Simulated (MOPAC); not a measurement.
**C2H6BrGa (SMILES C[CH2][GaH][Br]): AM1 (COSMO hexane)**

Aim: the energy change on altering one bond length of C2H6BrGa at AM1 (COSMO hexane), from 2 runs. 

Program for the calculation: MOPAC 23.2.5.

2 further runs of the same task are left out: 1 that didn't finish, 1 set aside as unsound or not needed.

## 1. The structure to begin with

C2H6BrGa has 10 atoms, charge 0, and is taken as a singlet. As SMILES, `C[CH2][GaH][Br]`. The shape comes from GFN2-xTB, which is rough for such elements, and wasn't checked as a minimum. This is one conformer, not always the lowest.

Bond lengths: C1–C2 1.531 Å, C2–Ga3 2.055 Å, Ga3–Br4 2.291 Å, C1–H5 1.093 Å, C1–H6 1.089 Å, C1–H7 1.092 Å, C2–H8 1.096 Å, C2–H9 1.097 Å, Ga3–H10 1.584 Å. Some angles: C1–C2–Ga3 110.0°, C2–Ga3–Br4 119.5°, C1–C2–H8 110.9°, C1–C2–H9 110.1°, Ga3–C2–H8 109.7°, Ga3–C2–H9 109.1°, C2–C1–H5 111.0°, C2–C1–H6 110.9°, C2–C1–H7 111.0°, C2–Ga3–H10 129.1°.

## 2. Energy and forces at AM1 (COSMO hexane)

Input file calc.py:

```python
from ase.calculators.mopac import MOPAC
from ase import Atoms

molecule = Atoms(
    ['C', 'C', 'Ga', 'Br', 'H', 'H', 'H', 'H', 'H', 'H'],
    positions=[
        [-1.103120, 0.622810, 0.279910],
        [0.143480, -0.092140, 0.808010],
        [1.332640, -0.685340, -0.759950],
        [0.487100, -0.658400, -2.889110],
        [-1.638670, -0.002880, -0.439260],
        [-1.789280, 0.859440, 1.092180],
        [-0.835630, 1.554740, -0.223200],
        [0.713710, 0.559970, 1.478880],
        [-0.146330, -0.973720, 1.392890],
        [2.836120, -1.184470, -0.740370],
    ],
)
pm = MOPAC(label="job", method="AM1", task="1SCF GRADIENTS EPS=1.88 AUX(PRECISION=6) THREADS=1")
molecule.calc = pm
e = molecule.get_potential_energy()
print("E =", round(e, 6), "eV")
print("forces (eV/A):")
for sym, f in zip(molecule.get_chemical_symbols(), molecule.get_forces()):
    print(f"{sym:2s} {f[0]:10.5f} {f[1]:10.5f} {f[2]:10.5f}")
print("dipole (e A):", molecule.get_dipole_moment().round(4))
homo, lumo = pm.get_homo_lumo_levels()
print(f"HOMO {homo:.3f} eV, LUMO {lumo:.3f} eV, gap {lumo - homo:.3f} eV")
```

Launch:

```sh
export ASE_MOPAC_COMMAND="mopac PREFIX.mop > /dev/null 2>&1"
python calc.py
```

Log:

```text
E = -0.398753 eV
forces (eV/A):
C     1.85516   -1.02156    0.21895
C    -0.84124    0.65064   -0.64785
Ga   -1.04039    0.08956   -1.95714
Br    0.73878   -0.04595    1.71409
H    -0.41119   -0.60271   -0.56823
H    -0.52852    0.16699    0.90236
H     0.31361    0.81044   -0.38291
H     0.45480    0.44614    0.18444
H    -0.05531   -0.71321    0.06431
H    -0.48569    0.21964    0.47198
dipole (e A): [ 0.1853 -0.005   0.5363]
HOMO -9.896 eV, LUMO -1.873 eV, gap 8.023 eV
```

The calculator wrote job.mop:

```
AM1 1SCF GRADIENTS EPS=1.88 AUX(PRECISION=6) THREADS=1 DISP RELSCF=0.0001 
Title: ASE calculation

 C  -1.10312 1 0.62281 1 0.27991 1
 C  0.14348 1 -0.09214 1 0.80801 1
 Ga 1.33264 1 -0.68534 1 -0.75995 1
 Br 0.4871 1 -0.6584 1 -2.88911 1
 H  -1.63867 1 -0.00288 1 -0.43926 1
 H  -1.78928 1 0.85944 1 1.09218 1
 H  -0.83563 1 1.55474 1 -0.2232 1
 H  0.71371 1 0.55997 1 1.47888 1
 H  -0.14633 1 -0.97372 1 1.39289 1
 H  2.83612 1 -1.18447 1 -0.74037 1
```

Wall time 0.26 s (1 thread of Arm Neoverse N1, shared host).

## 3. The distorted shape, same level

Input file run.py:

```python
from ase.calculators.mopac import MOPAC
from ase import Atoms

molecule = Atoms(
    ['C', 'C', 'Ga', 'Br', 'H', 'H', 'H', 'H', 'H', 'H'],
    positions=[
        [-0.958320, 1.063281, -0.012319],
        [0.288280, 0.348331, 0.515781],
        [1.477440, -0.244869, -1.052179],
        [0.631900, -0.217929, -3.181339],
        [-1.493870, 0.437591, -0.731489],
        [-1.644480, 1.299911, 0.799951],
        [-0.690830, 1.995211, -0.515429],
        [0.858510, 1.000441, 1.186651],
        [-0.146330, -0.973720, 1.392890],
        [2.980920, -0.743999, -1.032599],
    ],
)
pm = MOPAC(label="job", method="AM1", task="1SCF GRADIENTS EPS=1.88 AUX(PRECISION=9) THREADS=1")
molecule.calc = pm
energy = molecule.get_potential_energy()
print(f"heat of formation: {energy:.6f} eV")
print("forces (eV/A):")
for sym, f in zip(molecule.get_chemical_symbols(), molecule.get_forces()):
    print(f"{sym:2s} {f[0]:10.5f} {f[1]:10.5f} {f[2]:10.5f}")
print("dipole (e A):", molecule.get_dipole_moment().round(4))
```

Launch:

```sh
export ASE_MOPAC_COMMAND="mopac PREFIX.mop > /dev/null 2>&1"
python run.py
```

Log:

```text
heat of formation: 1.830053 eV
forces (eV/A):
C     2.01593   -1.74905    0.73916
C    -1.92882   -2.95033    1.39227
Ga   -1.34510   -0.03039   -1.46304
Br    0.72379   -0.05985    1.67529
H    -0.41387   -0.59527   -0.56904
H    -0.53903    0.17119    0.88811
H     0.38481    0.80541   -0.36659
H     0.07558   -0.28336    0.40854
H     1.50926    4.49159   -3.17873
H    -0.48254    0.20006    0.47403
dipole (e A): [ 0.1534 -0.0075  0.5832]
```

The calculator wrote job.mop:

```
AM1 1SCF GRADIENTS EPS=1.88 AUX(PRECISION=9) THREADS=1 DISP RELSCF=0.0001 
Title: ASE calculation

 C  -0.95832 1 1.063281 1 -0.012319 1
 C  0.28828 1 0.348331 1 0.515781 1
 Ga 1.47744 1 -0.244869 1 -1.052179 1
 Br 0.6319 1 -0.217929 1 -3.181339 1
 H  -1.49387 1 0.437591 1 -0.731489 1
 H  -1.64448 1 1.299911 1 0.799951 1
 H  -0.69083 1 1.995211 1 -0.515429 1
 H  0.85851 1 1.000441 1 1.186651 1
 H  -0.14633 1 -0.97372 1 1.39289 1
 H  2.98092 1 -0.743999 1 -1.032599 1
```

It took 0.29 s on 1 thread of Arm Neoverse N1, shared host.

## 4. Outcome

At AM1 (COSMO hexane):

| quantity | value |
| --- | --- |
| first shape: total energy | -27.64560 Eh |
| first shape: dipole moment | 2.73 D |
| first shape: HOMO energy | -9.90 eV |
| first shape: LUMO energy | -1.87 eV |
| first shape: HOMO–LUMO gap | 8.02 eV |
| first shape: heat of formation at this unrelaxed shape | -9.2 kcal/mol |
| first shape: largest force on an atom | 2.218 eV/Å |
| distorted shape: total energy | -27.56369 Eh |
| distorted shape: dipole moment | 2.90 D |
| distorted shape: HOMO energy | -9.62 eV |
| distorted shape: LUMO energy | -1.94 eV |
| distorted shape: HOMO–LUMO gap | 7.69 eV |
| distorted shape: heat of formation at this unrelaxed shape | 42.2 kcal/mol |
| distorted shape: largest force on an atom | 5.706 eV/Å |
| energy change with the C2–H9 bond stretched from 1.097 to 1.645 Å | 2.229 eV |

In words: With the C2–H9 bond stretched from 1.097 to 1.645 Å the energy rises by 2.23 eV (51 kcal/mol). The first shape isn't relaxed at this level, so the change isn't measured from a minimum. The largest force (first shape) is 2.22 eV/Å: the shape isn't a stationary point for this species at this level.
